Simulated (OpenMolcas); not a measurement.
# Yb³⁺ with 6 ligands (bromide): CASSCF and CASPT2 levels and susceptibility

Aim: the ligand-field states of Yb³⁺ in this surrounding, its lowest levels with spin-orbit coupling and its magnetic susceptibility.

Program: OpenMolcas 26.06. Level of theory: state-averaged CASSCF and CASPT2, spin-orbit coupling by RASSI with atomic mean-field integrals. These are calculated values, not measurements, unless marked.

**1. The system**

* Species: Yb³⁺ (ytterbium, Z = 70, 67 electrons)
* Basis: ANO-RCC-VDZP [7s6p4d2f1g], 230 functions with the ligands
* Scalar Hamiltonian: DKH2, point nucleus
* Inactive shells: 1s 2s 2p 3s 3p 3d 4s 4p 4d 5s 5p of the metal, and all ligand shells
* Active space: 13 electrons in 7 orbitals (4f)
* Some configurations of this space: 4f13
* Orbitals: optimised for the highest spin of each parity, averaged over all roots

Outer shells as boxes (Hund's rule):

4f13
```
4f [↑↓][↑↓][↑↓][↑↓][↑↓][↑↓][↑ ]
```

Yb³⁺ is taken with 6 ligands (bromide) in octahedron coordination (Oh) at 2.78 Å. A charge of +0.5 e stands 2.6 Å behind each ligand. Ligand basis ANO-RCC-VDZP. The distances are assumed, not relaxed.

```xyz
7

Yb    0.0000    0.0000    0.0000
Br    2.7800    0.0000    0.0000
Br    0.0000    2.7800    0.0000
Br   -2.7800    0.0000    0.0000
Br    0.0000   -2.7800    0.0000
Br    0.0000    0.0000    2.7800
Br    0.0000    0.0000   -2.7800
```

The work runs as a chain of OpenMolcas steps in one folder; each step below is one input file. Labels, J, g values, rates, χT and fits are worked out afterwards by a script from the matrices that RASSI stores. The input lists half of the charges; inversion (Group=XYZ) makes the rest.

**2. One- and two-electron integrals**

File a.inp:

```
&GATEWAY
Coord
7

Yb 0.0 0.0 0.0
Br 2.780000 0.000000 0.000000
Br 0.000000 2.780000 0.000000
Br -2.780000 0.000000 0.000000
Br 0.000000 -2.780000 0.000000
Br 0.000000 0.000000 2.780000
Br 0.000000 0.000000 -2.780000
Basis=Yb.ANO-RCC-VDZP,Br.ANO-RCC-VDZP
Group=XYZ
NoMove
AngMom=0.0 0.0 0.0
AMFI
RICD
XField
3 Angstrom 0
5.380000 0.000000 0.000000 0.500000
0.000000 5.380000 0.000000 0.500000
0.000000 0.000000 5.380000 0.500000
&SEWARD
```

Run with:

```sh
OMP_NUM_THREADS=1 MOLCAS_MEM=2457 MOLCAS_PROJECT=a pymolcas a.inp > a.log
```

The program printed:

```text
Basis set label: YB.ANO-RCC...7S6P4D2F1G.

      Electronic valence basis set:
      ------------------
      Associated Effective Charge  70.000000 au
      Associated Actual Charge     70.000000 au
      Nuclear Model: Point charge

      Shell  nPrim  nBasis  Cartesian Spherical Contaminant
         s      25       7        X
         p      22       6        X
         d      15       4                 X
         f      11       2                 X
         g       4       1                 X
                  Relativistic Douglas-Kroll-Hess integrals:
                    - DKH order of Hamiltonian: 2
                    - DKH order of Properties : 0
                  Atomic mean-field integrals
```

**3. Reference wave functions, doublets of odd parity, 7 roots**

File a.inp:

```
&RASSCF
FileOrb=start.orb
Symmetry=2
Spin=2
nActEl=13 0 0
Inactive=69 66
Ras2=0 7
CIRoot=7 7 1
SDav=7
CIMx=300
Iter=150 100
PrWF=0.3
OrbListing=Nothing
MaxOrb=0
LevShft=1.0
>>> COPY $Project.JobIph JOB001
```

start.orb holds start orbitals that the driver prepared beforehand, or those of the step before.

The program printed (excerpt; [...] marks lines left out):

```text
[...]
      Number of active orbitals                  7
[...]
      Spin quantum number                      0.5
[...]
      Active orbitals                            0   7
[...]
      Number of CSFs                             7
      Number of root(s) required                 7
[...]
      Convergence after 23 iterations
[...]
      Natural orbitals and occupation numbers for root  1
      sym 2:   2.000000   2.000000   2.000000   1.000000   2.000000   2.000000   2.000000
      Natural orbitals and occupation numbers for root  2
      sym 2:   1.000000   2.000000   2.000000   2.000000   2.000000   2.000000   2.000000
      Natural orbitals and occupation numbers for root  3
      sym 2:   2.000000   2.000000   1.000000   2.000000   2.000000   2.000000   2.000000
::    RASSCF root number  1 Total energy: -29673.71047128
::    RASSCF root number  2 Total energy: -29673.71047128
::    RASSCF root number  3 Total energy: -29673.71047128
::    RASSCF root number  4 Total energy: -29673.70993241
::    RASSCF root number  5 Total energy: -29673.70993241
::    RASSCF root number  6 Total energy: -29673.70993241
::    RASSCF root number  7 Total energy: -29673.70977414
```

**4. RASSI: spin-orbit coupling between the states**

File a.inp:

```
&RASSI
NrOfJobIphs=1 7
1 2 3 4 5 6 7
IphNames
JOB001
EJob
SpinOrbit
DIPRint=1.0
SOCoupling=1000.0
Subsets=2
Property=9
'ANGMOM' 1 'ANGMOM' 2 'ANGMOM' 3 'MLTPL  1' 1 'MLTPL  1' 2 'MLTPL  1' 3
'AMFI' 1 'AMFI' 2 'AMFI' 3
SOProperty=3
'ANGMOM' 1 'ANGMOM' 2 'ANGMOM' 3
```

The program printed (excerpt; [...] marks lines left out):

```text
SPIN-FREE ENERGIES:
  (Shifted by EMIN (a.u.) =     -29673.7104712816)
 SF State       Relative EMIN(au)   Rel lowest level(eV)    D:o, cm**(-1)
     1             0.0000000000        0.0000000000              0.0000
     2             0.0000000000        0.0000000000              0.0000
     3             0.0000000000        0.0000000000              0.0000
     4             0.0005388700        0.0146634006            118.2683
     5             0.0005388700        0.0146634006            118.2683
     6             0.0005388700        0.0146634006            118.2683
     7             0.0006971427        0.0189702181            153.0051
     Dipole printing threshold changed to   1.00000000E+00
Eigenvalues of complex Hamiltonian:
   -----------------------------------
  (Shifted by EMIN (a.u.) =     -29673.7104712816)
 SO State       Relative EMIN(au)   Rel lowest level(eV)    D:o, cm**(-1)
     1            -0.0203963214        0.0000000000              0.0000
     2            -0.0203963214        0.0000000000              0.0000
     3            -0.0200732960        0.0087899691             70.8959
     4            -0.0200732959        0.0087899705             70.8959
     5            -0.0200732959        0.0087899705             70.8959
     6            -0.0200732960        0.0087899691             70.8959
     7            -0.0197971882        0.0163032434            131.4945
     8            -0.0197971882        0.0163032434            131.4945
     9             0.0274087204        1.3008414567          10491.9939
    10             0.0274087204        1.3008414557          10491.9939
    11             0.0274087204        1.3008414567          10491.9939
[...]
```

Time for these steps: 64 s (1 thread of Arm Neoverse V2, shared host).

States without spin-orbit coupling:

```csv
state,degeneracy,E (cm-1)
2T1,3,0
2T2,3,118
2A2,1,153
```

With spin-orbit coupling:

| E (cm-1) | Degeneracy | Label | 2S+1 | g |
| --- | --- | --- | --- | --- |
| 0.0 | 2 | Γ6 | 2 | 2.66 2.66 2.66 |
| 70.9 | 4 | Γ8 | 2 |  |
| 131.5 | 2 | Γ7 | 2 | 3.43 3.43 3.43 |
| 10492 | 4 | Γ8 | 2 |  |
| 10586 | 2 | Γ7 | 2 | 1.43 1.43 1.43 |

Principal g values are given for doublets only; a zero marks a field direction without first-order Zeeman splitting.

Powder χT (cm³ K/mol): 0.74 at 2 K, 0.85 at 5 K, 1.04 at 10 K, 1.40 at 20 K, 2.12 at 50 K, 2.43 at 100 K, 2.51 at 150 K, 2.53 at 200 K, 2.55 at 250 K, 2.55 at 300 K.

The orbitals of the open shell are 100 to 100 % metal; the Mulliken charge of the metal is +1.45 e.

Stevens parameters of the J = 7/2 multiplet, 131 cm⁻¹ wide (cm⁻¹): B40 = -6.577e-02, B44 = -3.288e-01, B60 = 5.192e-04, B64 = -1.090e-02.

**5. CASPT2: IPEA 0.25, imaginary shift 0.1 (closed shells correlated: 5s 5p of the metal, with ligand shells; the Frozen line counts the rest)**

File a.inp:

```
>>> COPY JOB001 $Project.JobIph
&CASPT2
Multistate=7 1 2 3 4 5 6 7
NoMult
Frozen=56 51
IPEA=0.25
Imaginary=0.1
MaxIter=60
WThr=0.0 0.3 0.05
PrWF=0.5
NoMix
```

The program printed:

```text
Orbital specifications:
      -----------------------

      Symmetry species                           1   2
                                                ag  au
      Frozen orbitals                           56  51
      Inactive orbitals                         13  15
      Active orbitals                            0   7
      Secondary orbitals                        48  40
      Deleted orbitals                           0   0
      Number of basis functions                117 113
Type of calculation                        SS-CASPT2
      Fock operator                              state-specific
      IPEA shift                                 0.25
      Real shift                                 0.00
      Imaginary shift                            0.10
      The input orbitals will be transformed to quasi-canonical
Reference energy:      -29673.7104712816
      E2 (Non-variational):      -1.6290452500
      Shift correction:          -0.0021027399
      E2 (Variational):          -1.6311479899
      Total energy:          -29675.3416192715
      Residual norm:              0.0000003681
      Reference weight:           0.66934
      Contributions to the CASPT2 correlation energy
      Active & Virtual Only:         -0.4775944412
      One Inactive Excited:          -0.2221275181
      Two Inactive Excited:          -0.9293232907
Reference energy:      -29673.7104712815
      E2 (Non-variational):      -1.6290332257
      Shift correction:          -0.0021026989
      E2 (Variational):          -1.6311359246
      Total energy:          -29675.3416072061
      Residual norm:              0.0000003481
      Reference weight:           0.66934
      Contributions to the CASPT2 correlation energy
      Active & Virtual Only:         -0.4775914112
      One Inactive Excited:          -0.2221185309
      Two Inactive Excited:          -0.9293232836
::    CASPT2 Root  1     Total energy: -29675.34161927
::    CASPT2 Root  2     Total energy: -29675.34160721
::    CASPT2 Root  3     Total energy: -29675.34158218
::    CASPT2 Root  4     Total energy: -29675.34054897
::    CASPT2 Root  5     Total energy: -29675.34052827
::    CASPT2 Root  6     Total energy: -29675.34037084
::    CASPT2 Root  7     Total energy: -29675.33956511
```

This run took 62 s in all on 1 thread of Arm Neoverse V2, shared host.

SS-CASPT2: lowest energy less the reference's lowest, -1.6311 hartree; reference weights 0.669 to 0.670.

Spin-free states, with their symmetry labels:

```csv
state,degeneracy,E (cm-1)
2T1,3,0
2T2,3,246
2A2,1,447
```

With spin-orbit coupling:

```
E (cm-1)  Degeneracy  Label  2S+1               g
       0           2     Γ6     2  2.66 2.66 2.66
     150           4     Γ8     2                
     350           2     Γ7     2  3.41 3.41 3.41
   10540           4     Γ8     2                
   10790           2     Γ7     2  1.41 1.41 1.41
```

Powder χT (cm³ K/mol): 0.70 at 2 K, 0.75 at 5 K, 0.84 at 10 K, 1.01 at 20 K, 1.51 at 50 K, 2.05 at 100 K, 2.28 at 150 K, 2.39 at 200 K, 2.45 at 250 K, 2.48 at 300 K.

**6. The methods side by side**

A. CASSCF
B. SS-CASPT2, IPEA 0.25, imaginary shift 0.1 (closed shells correlated: 5s 5p of the metal, with ligand shells; the Frozen line counts the rest)

```csv
method,ground state,first state of that spin (cm-1),first gap with spin-orbit (cm-1),χT at 300 K
A,2T1,2T2 118.3,70.9,2.55
B,2T1,2T2 245.9,151.9,2.48
```

**7. Summary of results**

| quantity | value |
| --- | --- |
| method | SS-CASPT2, IPEA 0.25, imaginary shift 0.1 (closed shells correlated: 5s 5p of the metal, with ligand shells; the Frozen line counts the rest) |
| spin-free ground state | 2T1, 3-fold in its orbital part |
| first state of the same spin within the active space | 2T2 at 246 cm⁻¹ |
| lowest level | 2-fold Γ6, g = 2.66, 2.66, 2.66 |
| next level | 151.9 cm⁻¹ |
| χT at 300 K | 2.48 cm³ K/mol |
| effective moment at 300 K | 4.45 μB |

Cost by method:

```csv
method,time of its own steps,time with the reference
A. CASSCF,64 s,64 s
"B. SS-CASPT2, IPEA 0.25, imaginary shift 0.1, +5s 5p",62 s,2.1 min
```

Times are of one thread on a shared host.

**Reading.** The spin-free ground state (2T1) is 3-fold and keeps the highest spin of the shell. CASPT2 does not keep the components of a term degenerate, and the means are used. 
